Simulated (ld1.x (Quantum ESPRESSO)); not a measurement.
# An RRKJ potential for promethium, from input to tests

Task: generate the file, and judge it by its errors in other configurations, its logarithmic derivatives, its ghosts and its cutoff.

Program: ld1.x (Quantum ESPRESSO) 7.5. Reference atom: PBE, scalar-relativistic, spherical and spin-unpolarised. All values are calculated.

**1. Settings**

The settings as typed:

```
element                        : promethium (Pm, Z = 61)
type                           : norm-conserving RRKJ (Kleinman–Bylander form)
frozen core                    : [Kr] 4d10
valence charge                 : 15
reference configuration        : 4f4 5s2 5p6 5d1 6s2 6p0
partial waves                  : 5s (bound): rc 1.95 bohr; 5p (bound): rc 2.00 bohr; 5d (bound): rc 3.10 bohr; 4f (bound): rc 0.70 bohr
occupied shells without a wave : 6s
local potential                : the f channel
core correction                : Bessel-smoothed model core, default radius (core density twice the valence density)
```

The outer shells as boxes (Hund's rule for the drawing; the calculation is spin-unpolarised):

```
[Kr] core
4d [↑↓][↑↓][↑↓][↑↓][↑↓]
4f [↑ ][↑ ][↑ ][↑ ][  ][  ][  ]
5s [↑↓]
5p [↑↓][↑↓][↑↓]
5d [↑ ][  ][  ][  ][  ]
6s [↑↓]
6p [  ][  ][  ]
```

An earlier all-electron run gives the scale for the radii.

All-electron outer shells of the reference configuration (PBE, scalar-relativistic, ld1.x):

```
shell  level (eV)  outermost node (bohr)  outermost maximum (bohr)
   4p     -243.54                   0.31                      0.58
   4d     -129.31                   0.29                      0.60
   5s      -45.21                   0.70                      1.27
   5p      -25.34                   0.75                      1.44
   4f       -7.48                      –                      0.62
   6s       -3.93                   1.70                      3.54
   5d       -2.84                   0.85                      2.04
   6p       -1.34                   2.03                      4.72
```

**2. Generation**

Pm.in

```
 &input
   title='Pm', zed=61., rel=1, dft='PBE', iswitch=3,
   config='[Xe] 4f4 5d1 6s2 6p0',
   nld=4, rlderiv=3.35, eminld=-5.0, emaxld=5.0, deld=0.02
 /
 &inputp
   pseudotype=2, tm=.false., rho0=0.02, lloc=3,
   nlcc=.true., new_core_ps=.true.,
   file_pseudopw='Pm.UPF', file_wfcaegen='ae.wfc', file_wfcncgen='nc.wfc', file_beta='beta', file_chi='chi'
 /
4
5S  1  0   2.00   0.00  1.95  1.95  0.0
5P  2  1   6.00   0.00  2.00  2.00  0.0
5D  3  2   1.00   0.00  3.10  3.10  0.0
4F  4  3   4.00   0.00  0.70  0.70  0.0
 &test
   configts(1)='4f4 5s2 5p6 5d1 6s2 6p0'
 /
```

On the command line:

```console
$ ld1.x < Pm.in > Pm.out
```

What the program wrote to Pm.out (without the banner and most projector matrices):

```text
     Program LD1 v.7.5
     --------------------------- All-electron run ----------------------------

     Pm
     scalar relativistic calculation

     atomic number is 61.00
     dft =PBE   lsd =0 sic =0 latt =0  beta=0.20 tr2=1.0E-14
     Exchange-correlation= PBE
                           (   1   4   3   4   0   0   0)
     mesh =1259 r(mesh) = 100.89962 a.u. xmin = -7.00 dx = 0.01250
     1 Ry =  13.60569312 eV, c = 137.03599908

     n l     nl                  e(Ry)          e(Ha)          e(eV)
     1 0     1S 1( 2.00)     -3309.6858     -1654.8429    -45030.5689
     2 0     2S 1( 2.00)      -538.5223      -269.2612     -7326.9696
     2 1     2P 1( 6.00)      -480.9335      -240.4668     -6543.4337
     3 0     3S 1( 2.00)      -117.8768       -58.9384     -1603.7952
     3 1     3P 1( 6.00)       -99.7975       -49.8988     -1357.8145
     4 0     4S 1( 2.00)       -23.8430       -11.9215      -324.4004
     4 1     4P 1( 6.00)       -17.8998        -8.9499      -243.5397
     3 2     3D 1(10.00)       -75.0258       -37.5129     -1020.7784
     5 0     5S 1( 2.00)        -3.3230        -1.6615       -45.2122
     5 1     5P 1( 6.00)        -1.8628        -0.9314       -25.3450
     4 2     4D 1(10.00)        -9.5039        -4.7520      -129.3075
     4 3     4F 1( 4.00)        -0.5497        -0.2749        -7.4792
     5 2     5D 1( 1.00)        -0.2085        -0.1042        -2.8366
     6 0     6S 1( 2.00)        -0.2889        -0.1445        -3.9313
     6 1     6P 1( 0.00)        -0.0984        -0.0492        -1.3388

     final scf error:  4.2E-15 reached in  30 iterations

     Etot =  -20040.960291 Ry,  -10020.480145 Ha, -272671.155608 eV

     Ekin =   21377.385604 Ry,   10688.692802 Ha,  290854.148303 eV
     Encl =  -48704.951213 Ry,  -24352.475606 Ha, -662664.619770 eV
     Eh   =    7743.191005 Ry,    3871.595502 Ha,  105351.480604 eV
     Exc  =    -456.585687 Ry,    -228.292844 Ha,   -6212.164745 eV

     normalization and overlap integrals

     s(1S/1S) =  1.000000  <r> =   0.0232  <r2> =    0.0007  r(max) =   0.0148
     s(2S/2S) =  1.000000  <r> =   0.0990  <r2> =    0.0116  r(max) =   0.0843
     s(2P/2P) =  1.000000  <r> =   0.0871  <r2> =    0.0093  r(max) =   0.0673
     s(3S/3S) =  1.000000  <r> =   0.2605  <r2> =    0.0775  r(max) =   0.2379
     s(3P/3P) =  1.000000  <r> =   0.2588  <r2> =    0.0776  r(max) =   0.2350
     s(4S/4S) =  1.000000  <r> =   0.5920  <r2> =    0.3953  r(max) =   0.5497
     s(4P/4P) =  1.000000  <r> =   0.6263  <r2> =    0.4460  r(max) =   0.5779
     s(3D/3D) =  1.000000  <r> =   0.2363  <r2> =    0.0657  r(max) =   0.1924
     s(5S/5S) =  1.000000  <r> =   1.4168  <r2> =    2.2563  r(max) =   1.2701
     s(5P/5P) =  1.000000  <r> =   1.6501  <r2> =    3.0906  r(max) =   1.4393
     s(4D/4D) =  1.000000  <r> =   0.6848  <r2> =    0.5437  r(max) =   0.6000
     s(4F/4F) =  1.000000  <r> =   0.9598  <r2> =    1.2156  r(max) =   0.6229
     s(5D/5D) =  1.000000  <r> =   2.8725  <r2> =   10.1134  r(max) =   2.0424
     s(6S/6S) =  1.000000  <r> =   4.1569  <r2> =   19.6114  r(max) =   3.5400
     s(6P/6P) =  1.000000  <r> =   5.7685  <r2> =   38.3161  r(max) =   4.7191

     ------------------------ End of All-electron run ------------------------

     --------------------- Generating NC pseudopotential ---------------------

      Generating local pot.: lloc=3, matching radius rcloc =   0.7000

      Computing core charge for nlcc:

       r > 0.95 : true rho core
      Core charge pseudized with two Bessel functions
      Integrated core pseudo-charge :  26.05

      Wfc   5S  rcut= 1.943  Estimated cut-off energy=       14.01 Ry
      Using 4 Bessel functions for this wfc, rho(0) = 0.020
      This function has    0 nodes for 0 < r <    1.943

      Wfc   5P  rcut= 1.992  Estimated cut-off energy=       45.36 Ry
      This function has    0 nodes for 0 < r <    1.992

      Wfc   5D  rcut= 3.124  Estimated cut-off energy=       23.92 Ry
      This function has    0 nodes for 0 < r <    3.124

     ------------------- End of pseudopotential generation -------------------

     [... the all-electron block is printed once more ...]


     Computing logarithmic derivative in   3.34644
     Message from routine compute phi:
     negative determinant

      ld=  -0.176120 f2ae  0.090201 faenor  0.569429

       Warning: n=3, l=1 expected 1 nodes, found 2
       Setting wfc to zero for this iteration
       (This warning will only be printed once per wavefunction)

     Computing logarithmic derivative in   3.34644
     Computing the partial wave expansion
     R is outside the sphere for l=    0 j= 0.00
     R is outside the sphere for l=    1 j= 0.00
     R is outside the sphere for l=    2 j= 0.00
       no projector for channel:   3

     ---------------------- Testing the pseudopotential ----------------------

     Pm
     scalar relativistic calculation

     atomic number is 61.00   valence charge is 15.00
     dft =PBE   lsd =0 sic =0 latt =0  beta=0.20 tr2=1.0E-14
     mesh =1259 r(mesh) = 100.89962 xmin = -7.00 dx = 0.01250

     n l     nl             e AE (Ry)        e PS (Ry)    De AE-PS (Ry)
     4 3     4F   1( 4.00)       -0.54971       -0.54857       -0.00114
     1 0     5S   1( 2.00)       -3.32304       -3.32304       -0.00000
     2 1     5P   1( 6.00)       -1.86282       -1.86282        0.00000
     3 2     5D   1( 1.00)       -0.20848       -0.20848        0.00000
     2 0     6S   1( 2.00)       -0.28895       -0.29376        0.00482
     3 1     6P   1( 0.00)       -0.09840       -0.09840        0.00000

     eps = 2.3E-15  iter = 18

     Etot =  -20040.960291 Ry,  -10020.480145 Ha, -272671.155608 eV
     Etotps =  -215.713758 Ry,    -107.856879 Ha,   -2934.935197 eV

     Ekin =     144.000270 Ry,      72.000135 Ha,    1959.223479 eV
     Encl =    -397.997507 Ry,    -198.998754 Ha,   -5415.031948 eV
     Ehrt =     118.590708 Ry,      59.295354 Ha,    1613.508777 eV
     Ecxc =    -102.816665 Ry,     -51.408333 Ha,   -1398.891994 eV
     (Ecc =     -79.146495 Ry,     -39.573247 Ha,   -1076.842921 eV)
     Epseu=      22.509437 Ry,      11.254718 Ha,     306.256488 eV

     ---------------------- End of pseudopotential test ----------------------
```

Run time: 3.9 s. Hardware: 1 thread, shared host. (Generation and the later configuration tests together.)

All-electron and pseudo partial waves u(r) = r·R(r), from the program's wave files:

```csv
r (bohr),5p AE,5p PS
0.155,0.2660,0.0117
0.310,-0.0563,0.0508
0.465,-0.4589,0.1260
0.620,-0.3154,0.2430
0.775,0.0676,0.3965
0.930,0.4367,0.5671
1.085,0.6993,0.7257
1.240,0.8477,0.8428
1.395,0.9031,0.8999
1.550,0.8929,0.8955
1.705,0.8411,0.8440
1.860,0.7665,0.7671
2.015,0.6822,0.6822
2.170,0.5966,0.5966
2.325,0.5150,0.5150
2.480,0.4402,0.4402
2.635,0.3734,0.3734
2.790,0.3148,0.3148
2.945,0.2642,0.2642
3.100,0.2209,0.2209
3.255,0.1842,0.1842
3.410,0.1531,0.1531
3.565,0.1271,0.1271
3.720,0.1052,0.1052
3.875,0.0870,0.0870
4.030,0.0719,0.0719
```

**3. Configuration tests**

Pm.test.in

```
 &input
   title='Pm', zed=61., rel=1, dft='PBE', iswitch=2,
   config='[Xe] 4f4 5d1 6s2 6p0'
 /
 &test
   file_pseudo='Pm.UPF', nconf=8,
   configts(1)='4f4 5s2 5p6 5d1 6s2 6p0',
   configts(2)='4f5 5s2 5p6 5d0 6s2 6p0',
   configts(3)='4f5 5s2 5p6 5d0 6s1 6p0',
   configts(4)='4f5 5s2 5p6 5d0 6s0 6p0',
   configts(5)='4f5 5s2 5p6 5d0.5 6s1.5 6p0',
   configts(6)='4f4 5s2 5p6 5d1 6s1 6p0',
   configts(7)='4f4 5s2 5p6 5d0 6s2 6p0',
   configts(8)='4f6 5s2 5p6 5d0 6s0 6p0'
 /
```

On the command line:

```console
$ ld1.x < Pm.test.in > Pm.test.out
```

Pm.test.out, the pseudopotential blocks, each with the warnings that came before it:

```text
     Warning: n=3, l=1 expected 1 nodes, found 2
     ---------------------- Testing the pseudopotential ----------------------

     Pm
     scalar relativistic calculation

     atomic number is 61.00   valence charge is 15.00
     dft =PBE   lsd =0 sic =0 latt =0  beta=0.20 tr2=1.0E-14
     mesh =1259 r(mesh) = 100.89962 xmin = -7.00 dx = 0.01250

     n l     nl             e AE (Ry)        e PS (Ry)    De AE-PS (Ry)
     4 3     4F   1( 4.00)       -0.54971       -0.54857       -0.00114
     1 0     5S   1( 2.00)       -3.32304       -3.32304       -0.00000
     2 1     5P   1( 6.00)       -1.86282       -1.86282        0.00000
     3 2     5D   1( 1.00)       -0.20848       -0.20848        0.00000
     2 0     6S   1( 2.00)       -0.28895       -0.29376        0.00482
     3 1     6P   1( 0.00)       -0.09840       -0.09840        0.00000

     eps = 5.4E-15  iter = 24

     Etot =  -20040.960291 Ry,  -10020.480145 Ha, -272671.155608 eV
     Etotps =  -215.713756 Ry,    -107.856878 Ha,   -2934.935168 eV

     Ekin =     144.000274 Ry,      72.000137 Ha,    1959.223544 eV
     Encl =    -397.997511 Ry,    -198.998756 Ha,   -5415.032005 eV
     Ehrt =     118.590708 Ry,      59.295354 Ha,    1613.508781 eV
     Ecxc =    -102.816665 Ry,     -51.408333 Ha,   -1398.891998 eV
     (Ecc =     -79.146495 Ry,     -39.573247 Ha,   -1076.842921 eV)
     Epseu=      22.509438 Ry,      11.254719 Ha,     306.256509 eV

     ---------------------- End of pseudopotential test ----------------------

     ---------------------- Testing the pseudopotential ----------------------

     Pm
     [...]
     n l     nl             e AE (Ry)        e PS (Ry)    De AE-PS (Ry)
     4 3     4F   1( 5.00)       -0.15819       -0.14262       -0.01557  !
     1 0     5S   1( 2.00)       -3.07751       -3.08542        0.00791  !
     2 1     5P   1( 6.00)       -1.66629       -1.68080        0.01451  !
     3 2     5D   1( 0.00)       -0.13249       -0.14151        0.00902  !
     2 0     6S   1( 2.00)       -0.26032       -0.26661        0.00629  !
     3 1     6P   1( 0.00)       -0.08965       -0.08965        0.00000

     eps = 8.8E-15  iter = 21

     Etot =  -20041.139296 Ry,  -10020.569648 Ha, -272673.591102 eV
     Etotps =  -215.873840 Ry,    -107.936920 Ha,   -2937.113224 eV
     dEtot_ae =      -0.179006 Ry
     dEtot_ps =      -0.160084 Ry,   Delta E=      -0.018921 Ry

     [...]
     ---------------------- End of pseudopotential test ----------------------

     ---------------------- Testing the pseudopotential ----------------------

     Pm
     [...]
     n l     nl             e AE (Ry)        e PS (Ry)    De AE-PS (Ry)
     4 3     4F   1( 5.00)       -0.59916       -0.59447       -0.00469
     1 0     5S   1( 2.00)       -3.52342       -3.54244        0.01902  !
     2 1     5P   1( 6.00)       -2.11112       -2.13671        0.02559  !
     3 2     5D   1( 0.00)       -0.53395       -0.55984        0.02589  !
     2 0     6S   1( 1.00)       -0.61079       -0.64172        0.03093  !
     3 1     6P   1( 0.00)       -0.38764       -0.38764        0.00000

     eps = 9.2E-15  iter = 13

     Etot =  -20040.707645 Ry,  -10020.353822 Ha, -272667.718180 eV
     Etotps =  -215.424131 Ry,    -107.712066 Ha,   -2930.994619 eV
     dEtot_ae =       0.252646 Ry
     dEtot_ps =       0.289625 Ry,   Delta E=      -0.036979 Ry

     [...]
     ---------------------- End of pseudopotential test ----------------------

     ---------------------- Testing the pseudopotential ----------------------

     Pm
     [...]
     n l     nl             e AE (Ry)        e PS (Ry)    De AE-PS (Ry)
     4 3     4F   1( 5.00)       -1.11651       -1.11942        0.00291
     1 0     5S   1( 2.00)       -4.04600       -4.07228        0.02628  !
     2 1     5P   1( 6.00)       -2.62929       -2.66291        0.03362  !
     3 2     5D   1( 0.00)       -0.99993       -1.04064        0.04071  !
     2 0     6S   1( 0.00)       -0.99884       -1.06019        0.06135  !
     3 1     6P   1( 0.00)       -0.71435       -0.71435        0.00000

     eps = 5.2E-15  iter = 17

     Etot =  -20039.903542 Ry,  -10019.951771 Ha, -272656.777801 eV
     Etotps =  -214.576066 Ry,    -107.288033 Ha,   -2919.456108 eV
     dEtot_ae =       1.056749 Ry
     dEtot_ps =       1.137690 Ry,   Delta E=      -0.080941 Ry

     [...]
     ---------------------- End of pseudopotential test ----------------------

     ---------------------- Testing the pseudopotential ----------------------

     Pm
     [...]
     n l     nl             e AE (Ry)        e PS (Ry)    De AE-PS (Ry)
     4 3     4F   1( 5.00)       -0.11469       -0.10195       -0.01274  !
     1 0     5S   1( 2.00)       -3.03023       -3.03838        0.00815  !
     2 1     5P   1( 6.00)       -1.62216       -1.63604        0.01388  !
     3 2     5D   1( 0.50)       -0.10721       -0.11629        0.00907  !
     2 0     6S   1( 1.50)       -0.24412       -0.25221        0.00809  !
     3 1     6P   1( 0.00)       -0.08184       -0.08184        0.00000

     eps = 4.8E-15  iter = 23

     Etot =  -20041.073057 Ry,  -10020.536529 Ha, -272672.689875 eV
     Etotps =  -215.808462 Ry,    -107.904231 Ha,   -2936.223708 eV
     dEtot_ae =      -0.112767 Ry
     dEtot_ps =      -0.094706 Ry,   Delta E=      -0.018061 Ry

     [...]
     ---------------------- End of pseudopotential test ----------------------

     ---------------------- Testing the pseudopotential ----------------------

     Pm
     [...]
     n l     nl             e AE (Ry)        e PS (Ry)    De AE-PS (Ry)
     4 3     4F   1( 4.00)       -1.00049       -1.01389        0.01340  !
     1 0     5S   1( 2.00)       -3.77413       -3.78696        0.01284  !
     2 1     5P   1( 6.00)       -2.31312       -2.32511        0.01199  !
     3 2     5D   1( 1.00)       -0.62818       -0.64222        0.01404  !
     2 0     6S   1( 1.00)       -0.65339       -0.68112        0.02773  !
     3 1     6P   1( 0.00)       -0.41185       -0.41185        0.00000

     eps = 4.5E-15  iter = 21

     Etot =  -20040.492897 Ry,  -10020.246448 Ha, -272664.796387 eV
     Etotps =  -215.230693 Ry,    -107.615346 Ha,   -2928.362759 eV
     dEtot_ae =       0.467394 Ry
     dEtot_ps =       0.483063 Ry,   Delta E=      -0.015669 Ry

     [...]
     ---------------------- End of pseudopotential test ----------------------

     ---------------------- Testing the pseudopotential ----------------------

     Pm
     [...]
     n l     nl             e AE (Ry)        e PS (Ry)    De AE-PS (Ry)
     4 3     4F   1( 4.00)       -1.17081       -1.16237       -0.00844  !
     1 0     5S   1( 2.00)       -3.94245       -3.94246        0.00001
     2 1     5P   1( 6.00)       -2.46864       -2.47067        0.00203
     3 2     5D   1( 0.00)       -0.73773       -0.74218        0.00445
     2 0     6S   1( 2.00)       -0.72188       -0.73822        0.01635  !
     3 1     6P   1( 0.00)       -0.46059       -0.46059        0.00000

     eps = 6.2E-15  iter = 20

     Etot =  -20040.497911 Ry,  -10020.248956 Ha, -272664.864612 eV
     Etotps =  -215.248644 Ry,    -107.624322 Ha,   -2928.606996 eV
     dEtot_ae =       0.462380 Ry
     dEtot_ps =       0.465112 Ry,   Delta E=      -0.002732 Ry

     [...]
     ---------------------- End of pseudopotential test ----------------------

     BEWARE! Errors in PS-KS equations
     Warning: n=1, l=0 expected 0 nodes, found 1
     Warning: n=2, l=0 expected 1 nodes, found 4
     Warning: n=2, l=1 expected 0 nodes, found 1
     ---------------------- Testing the pseudopotential ----------------------

     Pm
     [...]
     n l     nl             e AE (Ry)        e PS (Ry)    De AE-PS (Ry)
     4 3     4F   1( 6.00)       -0.23252       -0.00000       -0.23252  !
     1 0     5S   1( 2.00)       -3.22336      -11.53587        8.31250  !
     2 1     5P   1( 6.00)       -1.85144       -0.10977       -1.74168  !
     3 2     5D   1( 0.00)       -0.39225       -0.39225        0.00000
     2 0     6S   1( 0.00)       -0.52305       -0.52305        0.00000
     3 1     6P   1( 0.00)       -0.32756       -0.32756        0.00000

     eps = 5.4E-15  iter = 68

     Etot =  -20040.539892 Ry,  -10020.269946 Ha, -272665.435786 eV
     Etotps =  -135.038772 Ry,     -67.519386 Ha,   -1837.296085 eV
     dEtot_ae =       0.420399 Ry
     dEtot_ps =      80.674985 Ry,   Delta E=     -80.254585 Ry

     [...]
     ---------------------- End of pseudopotential test ----------------------
```

1 test gave no usable energy difference (4f6 5s2 5p6 5d0 6s0 6p0).

The tests as a table, with energies relative to 4f4 5s2 5p6 5d1 6s2 6p0.

```tsv
valence configuration	charge	ΔE all-electron (eV)	error AE − PS (meV)
4f5 5s2 5p6 5d0 6s2 6p0	0	-2.436	-257
4f5 5s2 5p6 5d0 6s1 6p0	+1	3.437	-503
4f5 5s2 5p6 5d0 6s0 6p0	+2	14.378	-1101
4f5 5s2 5p6 5d0.5 6s1.5 6p0	0	-1.534	-246
4f4 5s2 5p6 5d1 6s1 6p0	+1	6.359	-213
4f4 5s2 5p6 5d0 6s2 6p0	+1	6.291	-37
```

**4. Does it scatter like the atom?**

Taken from the files of the generation run. The phase is arctan(r·u′/u) with u = r·R, unwrapped, with energies in Ry. A pole is an energy at which the radial function vanishes at the test radius. The pseudo phase is shifted by a multiple of π to meet the all-electron one at the reference energy. Levels narrower than the energy grid can be missing from the poles. The last column is the largest difference on the grid between −1 and +1 Ry.

```tsv
channel	radius (bohr)	reference (Ry)	poles AE	poles PS	window around the reference with phases within 0.05 rad (Ry)	largest difference near zero (rad)
s	3.35	-3.32	-3.30, 1.51	-3.30, 1.43	below -0.3	0.062
p	3.35	-1.86	-1.79, 2.54	-1.79, 1.32, 3.16	below 0.0	0.389
d	3.35	-0.21	0.26, 4.39	0.26, 4.41	below 1.8	0.003
f	3.35	-0.55	-0.53, 2.55	-0.53, 2.55	above -0.5	0.016
```

Phases (rad) along the scan:

```csv
E (Ry),p AE,p PS,d AE,d PS
-5.00,1.428,1.428,1.435,1.435
-4.48,1.418,1.418,1.427,1.427
-3.96,1.406,1.406,1.417,1.417
-3.44,1.390,1.390,1.405,1.405
-2.92,1.366,1.365,1.389,1.389
-2.40,1.315,1.314,1.368,1.368
-1.88,-1.173,-1.173,1.337,1.337
-1.36,-1.776,-1.776,1.282,1.282
-0.84,-1.866,-1.869,1.143,1.144
-0.32,-2.010,-2.025,-0.085,-0.085
0.20,-2.451,-2.594,-1.540,-1.540
0.72,-3.862,-4.187,-1.733,-1.732
1.24,-4.436,-4.657,-1.909,-1.903
1.76,-4.601,-6.259,-2.405,-2.368
2.28,-4.683,-7.700,-3.962,-3.911
2.80,-4.739,-7.812,-4.448,-4.435
3.32,-4.789,-7.870,-4.590,-4.584
3.84,-4.847,-7.919,-4.662,-4.658
4.36,-4.938,-7.971,-4.710,-4.708
4.88,-5.158,-8.049,-4.750,-4.752
```

**5. Cutoff and ghost test in a Bessel basis**

This step uses the generator's waves and projectors in a separate script. Basis: spherical Bessel functions vanishing at 20 bohr, q² up to the cutoff; potential fixed at the reference.

Even at 400 Ry an occupied level stays 20 mRy from its reference, so no cutoffs are read. Ghost test: ghost states, bound below the all-electron valence or empty levels of the same l: s at -1578.5 eV, p at -1012.8 eV, d at -404.3 eV, s at -282.8 eV.

**6. What came out**

```
                                                quantity                                                                 value
                                                 cutoffs                                                        not determined
                                            bound ghosts  s at -1578.47 eV, p at -1012.81 eV, d at -404.27 eV, s at -282.80 eV
                       largest miss of a reference level                                                           66 meV (6s)
                            largest test error (AE − PS)              -1101 meV, for 4f5 5s2 5p6 5d0 6s0 6p0 (1 test unsolved)
largest phase difference near zero energy, channels read                                                             0.389 rad
```

In words: It has a bound ghost (s, p, d), a state that the atom doesn't have, and that rules the file out. Already in the reference configuration the 6s level is off by 66 meV; it has no partial wave or projector of its own. By total energies transferability is poor: the largest error is 1101 meV on 14.4 eV, for 4f5 5s2 5p6 5d0 6s0 6p0. Of the tests 1 gave no usable energy difference, which is a warning in itself. Even at 400 Ry an occupied level stays 20 mRy from its reference, so no cutoffs are read. Near zero energy the largest phase difference among the channels read is 0.39 rad, in the p channel. The pseudo curves have a pole with no partner nearby in the atom's: p at 1.32 Ry. At positive energy that is a spurious or a displaced resonance. These are tests on the free atom; a crystal test is still owed.
